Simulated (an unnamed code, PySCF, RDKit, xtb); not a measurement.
# C3H8O4S: which of the isomers drawn lies lowest?, part 2 of 3

Which of a sample of isomers of C3H8O4S is the most stable in the gas at 298.15 K, and what are its properties? The sample is small against all isomers, and the most stable one of this formula need not be in it.

xtb, the unnamed code and PySCF; isolated molecules. Earlier steps stand in the parts before.

## 6. Ranking at B3LYP-D3(BJ)/def2-SVP

```csv
label,spin,r2SCAN-D4/def2-SVP (kcal/mol),"B3LYP-D3(BJ)/def2-SVP, relaxed (kcal/mol)",time
c886c,singlet,0.0,0.0,55 s
c460a,singlet,7.5,7.8,23 s
c835a,singlet,8.8,8.9,49 s
c793c,singlet,10.5,10.7,34 s
c898a,singlet,11.1,11.7,39 s
c588c,singlet,12.1,12.4,25 s
```

c886c: Bond lengths: C1–C2 1.529 Å, C2–C3 1.543 Å, C2–O4 1.405 Å, C3–S8 1.801 Å, O5–S8 1.463 Å, O6–S8 1.462 Å, O7–S8 1.642 Å, C1–H9 1.101 Å, C1–H10 1.101 Å, C1–H11 1.099 Å, C2–H12 1.104 Å, O4–H13 0.972 Å, C3–H14 1.099 Å, C3–H15 1.099 Å, O7–H16 0.973 Å. Some angles: C1–C2–C3 113.7°, C1–C2–O4 112.6°, C3–C2–O4 111.0°, C2–C3–S8 111.7°, C3–S8–O5 107.7°, C3–S8–O6 111.4°, C3–S8–O7 100.6°, O5–S8–O6 120.8°, O5–S8–O7 107.7°, O6–S8–O7 106.8°.

c460a: Bond lengths: C2–C3 1.527 Å, C2–O6 1.451 Å, C3–O7 1.399 Å, C1–S8 1.783 Å, O4–S8 1.468 Å, O5–S8 1.459 Å, O6–S8 1.632 Å, C1–H9 1.097 Å, C1–H10 1.096 Å, C1–H11 1.098 Å, C2–H12 1.103 Å, C2–H13 1.098 Å, C3–H14 1.107 Å, C3–H15 1.104 Å, O7–H16 0.972 Å. Some angles: C2–C3–O7 113.1°, C3–C2–O6 113.3°, C2–O6–S8 117.9°, C1–S8–O4 108.9°, C1–S8–O5 110.5°, C1–S8–O6 97.3°, O4–S8–O5 119.6°, O4–S8–O6 108.3°, O5–S8–O6 109.8°, C2–C3–H14 109.2°.

c835a: Bond lengths: C2–C3 1.513 Å, C1–O4 1.424 Å, C2–O4 1.392 Å, C2–S8 1.855 Å, O5–S8 1.454 Å, O6–S8 1.463 Å, O7–S8 1.642 Å, C1–H9 1.101 Å, C1–H10 1.105 Å, C1–H11 1.098 Å, C2–H12 1.106 Å, C3–H13 1.100 Å, C3–H14 1.098 Å, C3–H15 1.099 Å, O7–H16 0.974 Å. Some angles: C3–C2–O4 111.0°, C3–C2–S8 110.4°, O4–C2–S8 107.3°, C1–O4–C2 116.2°, C2–S8–O5 111.1°, C2–S8–O6 107.9°, C2–S8–O7 99.2°, O5–S8–O6 121.8°, O5–S8–O7 105.8°, O6–S8–O7 108.6°.

c793c: Bond lengths: C2–C3 1.535 Å, C1–O4 1.436 Å, C3–O7 1.397 Å, C2–S8 1.796 Å, O4–S8 1.637 Å, O5–S8 1.460 Å, O6–S8 1.470 Å, C1–H9 1.101 Å, C1–H10 1.100 Å, C1–H11 1.097 Å, C2–H12 1.099 Å, C2–H13 1.099 Å, C3–H14 1.110 Å, C3–H15 1.102 Å, O7–H16 0.972 Å. Some angles: C2–C3–O7 112.8°, C3–C2–S8 109.2°, C1–O4–S8 115.2°, C2–S8–O4 98.2°, C2–S8–O5 111.3°, C2–S8–O6 108.4°, O4–S8–O5 109.1°, O4–S8–O6 108.9°, O5–S8–O6 119.0°, C2–C3–H14 108.7°.

## 7. Are they minima? Harmonic frequencies

The lowest few in one piece go on as finalists (c588c drops out). In this search the thermal terms come from GFN2-xTB at its own nearest minimum. The first, c886c:

The input, start.xyz:

```xyz
16
c886c
C      0.093639     0.456193    -2.095237
C      0.559962     0.928944    -0.717572
C     -0.517020     0.802021     0.380021
O      1.761525     0.321397    -0.315742
O      0.033117    -1.777810     0.539344
O     -2.244490    -1.129151    -0.385688
O     -1.749714    -0.854409     2.042470
S     -1.126638    -0.886719     0.524132
H     -0.825811     0.972136    -2.413016
H     -0.107737    -0.625909    -2.098609
H      0.886540     0.656833    -2.829692
H      0.775073     2.010179    -0.774757
H      1.567936    -0.613443    -0.131537
H     -0.083397     1.045338     1.359556
H     -1.404186     1.422950     0.192394
H     -2.691693    -1.085489     1.961967
```

Launch:

```console
$ xtb start.xyz --gfn 2 --ohess tight
```

Standard output (excerpt; [...] marks lines left out):

```text
[...]
         ::                     SUMMARY                     ::
         :::::::::::::::::::::::::::::::::::::::::::::::::::::
         :: total energy             -30.023413828988 Eh    ::
         :: gradient norm              0.000271389137 Eh/a0 ::
         :: HOMO-LUMO gap              7.372229659470 eV    ::
         ::.................................................::
         :: SCC energy               -30.252752241509 Eh    ::
         :: -> isotropic ES            0.094829033897 Eh    ::
         :: -> anisotropic ES         -0.010528132335 Eh    ::
         :: -> anisotropic XC         -0.000492265858 Eh    ::
         :: -> dispersion             -0.012651573151 Eh    ::
         :: repulsion energy           0.229338412521 Eh    ::
         :: add. restraining           0.000000000000 Eh    ::
         :: total charge               0.000000000000 e     ::
         :::::::::::::::::::::::::::::::::::::::::::::::::::::
[...]
          | TOTAL ENERGY              -30.023413828989 Eh   |
          | TOTAL ENTHALPY            -29.894066259302 Eh   |
          | TOTAL FREE ENERGY         -29.939031173974 Eh   |
          | GRADIENT NORM               0.000271398857 Eh/α |
[...]
```

## 8. Thermal terms of the finalists

As xtb prints them, at 298.15 K, with its own treatment of low modes:

```
label                SMILES     spin  lowest mode (cm⁻¹)  zero-point (kcal/mol)  G − E (kcal/mol)
c886c  C[C@H](O)CS(=O)(=O)O  singlet                  60                   74.5              53.0
c460a        CS(=O)(=O)OCCO  singlet                  69                   74.7              53.0
c835a  CO[C@H](C)S(=O)(=O)O  singlet                  55                   74.1              52.3
c793c        COS(=O)(=O)CCO  singlet                  31                   74.5              52.6
c898a        CCOCS(=O)(=O)O  singlet                  38                   74.2              52.1
```

## 9. Last filter: a higher level

Single points at CCSD(T)/def2-SVP + MP2/def2-TZVPP - MP2/def2-SVP on the refined geometries decide the order.

c886c, CCSD(T)/def2-SVP:

The input, input.yaml:

```yaml
crystal:
  periodic: [false, false, false]
  atoms:
    - {symbol: C, position_ang: [0.093639, 0.456193, -2.095237]}
    - {symbol: C, position_ang: [0.559962, 0.928944, -0.717572]}
    - {symbol: C, position_ang: [-0.517020, 0.802021, 0.380021]}
    - {symbol: O, position_ang: [1.761525, 0.321397, -0.315742]}
    - {symbol: O, position_ang: [0.033117, -1.777810, 0.539344]}
    - {symbol: O, position_ang: [-2.244490, -1.129151, -0.385688]}
    - {symbol: O, position_ang: [-1.749714, -0.854409, 2.042470]}
    - {symbol: S, position_ang: [-1.126638, -0.886719, 0.524132]}
    - {symbol: H, position_ang: [-0.825811, 0.972136, -2.413016]}
    - {symbol: H, position_ang: [-0.107737, -0.625909, -2.098609]}
    - {symbol: H, position_ang: [0.886540, 0.656833, -2.829692]}
    - {symbol: H, position_ang: [0.775073, 2.010179, -0.774757]}
    - {symbol: H, position_ang: [1.567936, -0.613443, -0.131537]}
    - {symbol: H, position_ang: [-0.083397, 1.045338, 1.359556]}
    - {symbol: H, position_ang: [-1.404186, 1.422950, 0.192394]}
    - {symbol: H, position_ang: [-2.691693, -1.085489, 1.961967]}
basis:
  gaussian: {orbitals: def2-SVP}
total_charge: 0
correlation: {method: ccsd_t, frozen_orbitals: {C: 1, S: 5, H: 0, O: 1}}
```

Launch:

```console
$ dft run input.yaml --threads 4 --pin off --max-ram 7830MiB --events-out events.jsonl --progress --plain --runs-dir runs
```

Standard output (excerpt; [...] marks lines left out):

```text
Warning: RAYON_NUM_THREADS=4 ignored (pool sized by the plan → 4); use --threads N
Functional definition: HF
  name "HF"
[...]
1526 factors; integrals over basis functions are off by at most 1.4e-3 eV
[...]
mean field -22168.99836666 eV, -814.6956632881 hartree, gradient 1.3e-6 eV, S^2 0.000000; 0 other end points of the search recorded, 0 dependent functions left out
12 core orbitals not correlated: weight in the atoms' cores, before any rotation towards them, 1.000 or more for the frozen orbitals, at most 0.000 for the correlated occupied ones
reference -22168.99836666 eV, -814.6956632881 hartree; 25, 25 occupied and 119, 119 virtual orbitals, 1526 factors
second order -35.92150474 eV of doubles, -0.00000000 eV of singles
cycle   1  -36.00983431 eV  change   -8.8e-2 eV  update   1.5e-1
[...]
cycle   9  -37.18970813 eV  change   -2.7e-5 eV  update   2.9e-5
perturbative correction -1.13936411 eV, -0.0418708588 hartree
Total energy: -22207.32743890 eV, -816.1042307125 hartree
```

Wall time 66 s (4 threads of Arm Neoverse V1, shared host); peak memory 1.7 GiB.

## 10. c886c at MP2/def2-TZVPP

Changes to input.yaml since step 9:

```diff
@@ -1 +1,3 @@
+basis:
+  gaussian: {orbitals: def2-TZVPP}
 crystal:
@@ -19,5 +21,2 @@
     - {symbol: H, position_ang: [-2.691693, -1.085489, 1.961967]}
-basis:
-  gaussian: {orbitals: def2-SVP}
-total_charge: 0
-correlation: {method: ccsd_t, frozen_orbitals: {C: 1, S: 5, H: 0, O: 1}}
+correlation: {method: mp2, frozen_orbitals: {C: 1, S: 5, H: 0, O: 1}}
```

Launch:

```console
$ dft run input.yaml --threads 4 --pin off --max-ram 7830MiB --events-out events.jsonl --progress --plain --runs-dir runs
```

Standard output (excerpt; [...] marks lines left out):

```text
Warning: RAYON_NUM_THREADS=4 ignored (pool sized by the plan → 4); use --threads N
[... 2 set-up lines as earlier in the session ...]
[...]
2260 factors; integrals over basis functions are off by at most 1.1e-3 eV
[...]
mean field -22188.19476627 eV, -815.4011179620 hartree, gradient 2.9e-6 eV, S^2 0.000000; 0 other end points of the search recorded, 0 dependent functions left out
12 core orbitals not correlated: weight in the atoms' cores, before any rotation towards them, 1.000 or more for the frozen orbitals, at most 0.000 for the correlated occupied ones
reference -22188.19476627 eV, -815.4011179620 hartree; 25, 25 occupied and 334, 334 virtual orbitals, 2260 factors
second order -45.47173099 eV of doubles, -0.00000000 eV of singles
Total energy: -22233.66649727 eV, -817.0721732541 hartree
```

Run time: 14 s. Hardware: 4 threads of Arm Neoverse V1, shared host; peak memory 1.5 GiB.

## 11. c460a at CCSD(T)/def2-SVP

The input, input.yaml:

```yaml
basis:
  gaussian: {orbitals: def2-SVP}
crystal:
  periodic: [false, false, false]
  atoms:
    - {symbol: C, position_ang: [-2.955417, -0.330241, -0.946608]}
    - {symbol: C, position_ang: [0.937561, -0.376945, -0.291404]}
    - {symbol: C, position_ang: [1.651749, 0.505575, -1.312247]}
    - {symbol: O, position_ang: [-1.165407, 0.878692, -2.484778]}
    - {symbol: O, position_ang: [-1.333543, 1.599861, -0.065287]}
    - {symbol: O, position_ang: [-0.430908, -0.688423, -0.660301]}
    - {symbol: O, position_ang: [1.595105, -0.005585, -2.613285]}
    - {symbol: S, position_ang: [-1.409589, 0.549278, -1.075317]}
    - {symbol: H, position_ang: [-2.915732, -1.193019, -1.622183]}
    - {symbol: H, position_ang: [-3.092218, -0.635846, 0.097374]}
    - {symbol: H, position_ang: [-3.734682, 0.377537, -1.258010]}
    - {symbol: H, position_ang: [0.944230, 0.092047, 0.706462]}
    - {symbol: H, position_ang: [1.409451, -1.367264, -0.237217]}
    - {symbol: H, position_ang: [1.247975, 1.534199, -1.249059]}
    - {symbol: H, position_ang: [2.710275, 0.560612, -1.003874]}
    - {symbol: H, position_ang: [0.701749, 0.183226, -2.945689]}
total_charge: 0
correlation: {method: ccsd_t, frozen_orbitals: {C: 1, S: 5, H: 0, O: 1}}
```

Launch:

```console
$ dft run input.yaml --threads 4 --pin off --max-ram 7830MiB --events-out events.jsonl --progress --plain --runs-dir runs
```

Standard output (excerpt; [...] marks lines left out):

```text
Warning: RAYON_NUM_THREADS=4 ignored (pool sized by the plan → 4); use --threads N
[... 2 set-up lines as earlier in the session ...]
[...]
1526 factors; integrals over basis functions are off by at most 1.2e-3 eV
[...]
mean field -22168.75889356 eV, -814.6868628137 hartree, gradient 1.2e-6 eV, S^2 0.000000; 0 other end points of the search recorded, 0 dependent functions left out
12 core orbitals not correlated: weight in the atoms' cores, before any rotation towards them, 1.000 or more for the frozen orbitals, at most 0.000 for the correlated occupied ones
reference -22168.75889356 eV, -814.6868628137 hartree; 25, 25 occupied and 119, 119 virtual orbitals, 1526 factors
second order -35.70088302 eV of doubles, -0.00000000 eV of singles
cycle   1  -35.83209429 eV  change   -1.3e-1 eV  update   1.5e-1
[...]
cycle   9  -37.04200397 eV  change   -3.4e-5 eV  update   2.8e-5
perturbative correction -1.12946769 eV, -0.0415071721 hartree
Total energy: -22206.93036522 eV, -816.0896385237 hartree
```

Wall time 67 s (4 threads of Arm Neoverse V1, shared host); peak memory 1.7 GiB.

## 12. The ranking

Energies in kcal/mol from c886c; G adds the thermal terms to the CCSD(T)/def2-SVP + MP2/def2-TZVPP - MP2/def2-SVP energy. The columns left of the relaxed level are at the tight-binding geometries.

```csv
label,SMILES,spin,GFN2-xTB,HF/STO-3G,r2SCAN-D4/def2-SVP,B3LYP-D3(BJ)/def2-SVP,HF/def2-SVP,MP2/def2-SVP,CCSD(T)/def2-SVP + MP2/def2-TZVPP - MP2/def2-SVP,G,share at equilibrium,T1
c886c,C[C@H](O)CS(=O)(=O)O,singlet,0.0,0.0,0.0,0.0,0.0,0.0,0.0,0.0,100.0 %,0.014
c460a,CS(=O)(=O)OCCO,singlet,7.2,-0.9,7.5,7.8,5.5,10.6,10.0,10.0,< 0.1 %,0.014
c835a,CO[C@H](C)S(=O)(=O)O,singlet,4.9,2.4,8.8,8.9,9.8,11.3,11.6,10.9,< 0.1 %,0.015
c898a,CCOCS(=O)(=O)O,singlet,10.4,4.5,11.1,11.7,10.3,14.6,13.1,12.2,< 0.1 %,0.015
c793c,COS(=O)(=O)CCO,singlet,7.4,-1.8,10.5,10.7,8.7,13.5,12.7,12.3,< 0.1 %,0.015
```

Lowest found: c886c, `C[C@H](O)CS(=O)(=O)O`, a singlet. Bond lengths: C1–C2 1.529 Å, C2–C3 1.543 Å, C2–O4 1.405 Å, C3–S8 1.801 Å, O5–S8 1.463 Å, O6–S8 1.462 Å, O7–S8 1.642 Å, C1–H9 1.101 Å, C1–H10 1.101 Å, C1–H11 1.099 Å, C2–H12 1.104 Å, O4–H13 0.972 Å, C3–H14 1.099 Å, C3–H15 1.099 Å, O7–H16 0.973 Å. Some angles: C1–C2–C3 113.7°, C1–C2–O4 112.6°, C3–C2–O4 111.0°, C2–C3–S8 111.7°, C3–S8–O5 107.7°, C3–S8–O6 111.4°, C3–S8–O7 100.6°, O5–S8–O6 120.8°, O5–S8–O7 107.7°, O6–S8–O7 106.8°.

```xyz
16

C     0.0936    0.4562   -2.0952
C     0.5600    0.9289   -0.7176
C    -0.5170    0.8020    0.3800
O     1.7615    0.3214   -0.3157
O     0.0331   -1.7778    0.5393
O    -2.2445   -1.1292   -0.3857
O    -1.7497   -0.8544    2.0425
S    -1.1266   -0.8867    0.5241
H    -0.8258    0.9721   -2.4130
H    -0.1077   -0.6259   -2.0986
H     0.8865    0.6568   -2.8297
H     0.7751    2.0102   -0.7748
H     1.5679   -0.6134   -0.1315
H    -0.0834    1.0453    1.3596
H    -1.4042    1.4229    0.1924
H    -2.6917   -1.0855    1.9620
```

## 13. Density, orbitals and dipole (PBE0/def2-SVPD)

The input, input.yaml:

```yaml
crystal:
  periodic: [false, false, false]
  atoms:
    - {symbol: C, position_ang: [0.093639, 0.456193, -2.095237]}
    - {symbol: C, position_ang: [0.559962, 0.928944, -0.717572]}
    - {symbol: C, position_ang: [-0.517020, 0.802021, 0.380021]}
    - {symbol: O, position_ang: [1.761525, 0.321397, -0.315742]}
    - {symbol: O, position_ang: [0.033117, -1.777810, 0.539344]}
    - {symbol: O, position_ang: [-2.244490, -1.129151, -0.385688]}
    - {symbol: O, position_ang: [-1.749714, -0.854409, 2.042470]}
    - {symbol: S, position_ang: [-1.126638, -0.886719, 0.524132]}
    - {symbol: H, position_ang: [-0.825811, 0.972136, -2.413016]}
    - {symbol: H, position_ang: [-0.107737, -0.625909, -2.098609]}
    - {symbol: H, position_ang: [0.886540, 0.656833, -2.829692]}
    - {symbol: H, position_ang: [0.775073, 2.010179, -0.774757]}
    - {symbol: H, position_ang: [1.567936, -0.613443, -0.131537]}
    - {symbol: H, position_ang: [-0.083397, 1.045338, 1.359556]}
    - {symbol: H, position_ang: [-1.404186, 1.422950, 0.192394]}
    - {symbol: H, position_ang: [-2.691693, -1.085489, 1.961967]}
basis:
  gaussian: {orbitals: def2-SVPD}
hamiltonian: {xc: pbe0}
output: {forces: true, orbitals: {seedname: orbitals}}
```

Launch:

```console
$ dft run input.yaml --threads 4 --pin off --max-ram 7830MiB --events-out events.jsonl --progress --plain --runs-dir runs
```

Standard output (excerpt; [...] marks lines left out):

```text
Warning: RAYON_NUM_THREADS=4 ignored (pool sized by the plan → 4); use --threads N
Functional definition: PBE0
  name "PBE0"
[...]
2034 factors; their error is unknown
[...]
mean field -22236.46438275 eV, -817.1749936490 hartree, gradient 1.4e-5 eV, S^2 0.000000; 0 other end points of the search recorded, 0 dependent functions left out
[...]
reference -22236.46442908 eV, -817.1749953518 hartree; 37, 37 occupied and 206, 206 virtual orbitals, 2034 factors
[...]
Atom 11 at     0.775073     2.010179    -0.774757 Å, force     0.013861    -0.080725     0.025368 eV/Å
Atom 12 at     1.567936    -0.613443    -0.131537 Å, force     0.127426     0.192140    -0.019565 eV/Å
Atom 13 at    -0.083397     1.045338     1.359556 Å, force    -0.016161    -0.009037    -0.022612 eV/Å
Atom 14 at    -1.404186     1.422950     0.192394 Å, force     0.047710    -0.011177    -0.020548 eV/Å
Atom 15 at    -2.691693    -1.085489     1.961967 Å, force     0.192808     0.050108     0.039762 eV/Å
Dipole moment:    -0.461341     0.550807     0.127625 e Å
```

It took 9.9 s on 4 threads of Arm Neoverse V1, shared host; peak memory 0.97 GiB.

## 14. Electronic excitations (TD-PBE0/def2-SVPD)

An in-house driver calls PySCF's response routines at TD-PBE0/def2-SVPD; it has no typed input.

Standard output:

```text
coarse grid: 14192 points
cycle   1  E = -816.7512703256  dE =  1.652e+00  |g| = 1.269e+00  |ddm| = 5.307e+00
cycle   2  E = -816.1058079045  dE =  6.455e-01  |g| = 2.251e+00  |ddm| = 3.724e+00
cycle   3  E = -817.0452824096  dE = -9.395e-01  |g| = 2.546e-01  |ddm| = 2.534e+00
cycle   4  E = -817.0569280181  dE = -1.165e-02  |g| = 1.054e-01  |ddm| = 3.708e-01
cycle   5  E = -817.0587927376  dE = -1.865e-03  |g| = 3.267e-02  |ddm| = 1.146e-01
cycle   6  E = -817.0590329405  dE = -2.402e-04  |g| = 4.892e-03  |ddm| = 4.606e-02
cycle   7  E = -817.0590381374  dE = -5.197e-06  |g| = 1.121e-03  |ddm| = 8.924e-03
final grid: 133184 points
cycle   8  E = -817.1749914469  dE = -4.445e-05  |g| = 1.189e-02  |ddm| = 1.222e-01
cycle   9  E = -817.1749582369  dE =  3.321e-05  |g| = 1.739e-02  |ddm| = 3.365e-02
cycle  10  E = -817.1750215923  dE = -6.336e-05  |g| = 1.792e-03  |ddm| = 2.012e-02
cycle  11  E = -817.1750222388  dE = -6.464e-07  |g| = 3.817e-04  |ddm| = 2.639e-03
cycle  12  E = -817.1750222603  dE = -2.153e-08  |g| = 2.022e-04  |ddm| = 6.234e-04
cycle  13  E = -817.1750222681  dE = -7.741e-09  |g| = 4.381e-05  |ddm| = 2.429e-04
cycle  14  E = -817.1750222684  dE = -3.715e-10  |g| = 1.508e-05  |ddm| = 7.694e-05
converged SCF energy = -817.1750222684

Static polarisability (au): isotropic 72.783, principal 66.978 69.814 81.556

Singlet excitations
state   eV       nm        f      main configurations
  1   7.2520    171.0   0.01168   H->L 0.64, H->L+1 0.33
  2   7.4048    167.4   0.00371   H->L+1 0.65, H->L 0.32
  3   7.8165    158.6   0.04166   H-1->L 0.56, H-2->L 0.32
  4   7.9622    155.7   0.02527   H-1->L 0.35, H-2->L 0.30, H-1->L+1 0.21
  5   8.0211    154.6   0.02449   H-1->L+1 0.62, H-2->L 0.22
  6   8.1641    151.9   0.01486   H->L+2 0.67, H->L+5 0.15, H->L+3 0.12
  7   8.2318    150.6   0.00263   H-2->L+1 0.53, H-2->L 0.10, H-3->L 0.09
  8   8.3094    149.2   0.00375   H->L+3 0.72, H->L+2 0.15

Triplet excitations (Tamm-Dancoff, eV): 7.1497 7.3064 7.4048
```

The roots found:

| excited state | energy (eV) | strength |
| --- | --- | --- |
| 1 | 7.252 | 0.0117 |
| 2 | 7.405 | 0.0037 |
| 3 | 7.816 | 0.0417 |
| 4 | 7.962 | 0.0253 |
| 5 | 8.021 | 0.0245 |
| 6 | 8.164 | 0.0149 |
| 7 | 8.232 | 0.0026 |
| 8 | 8.309 | 0.0037 |

(Continued in part 3 of 3.)
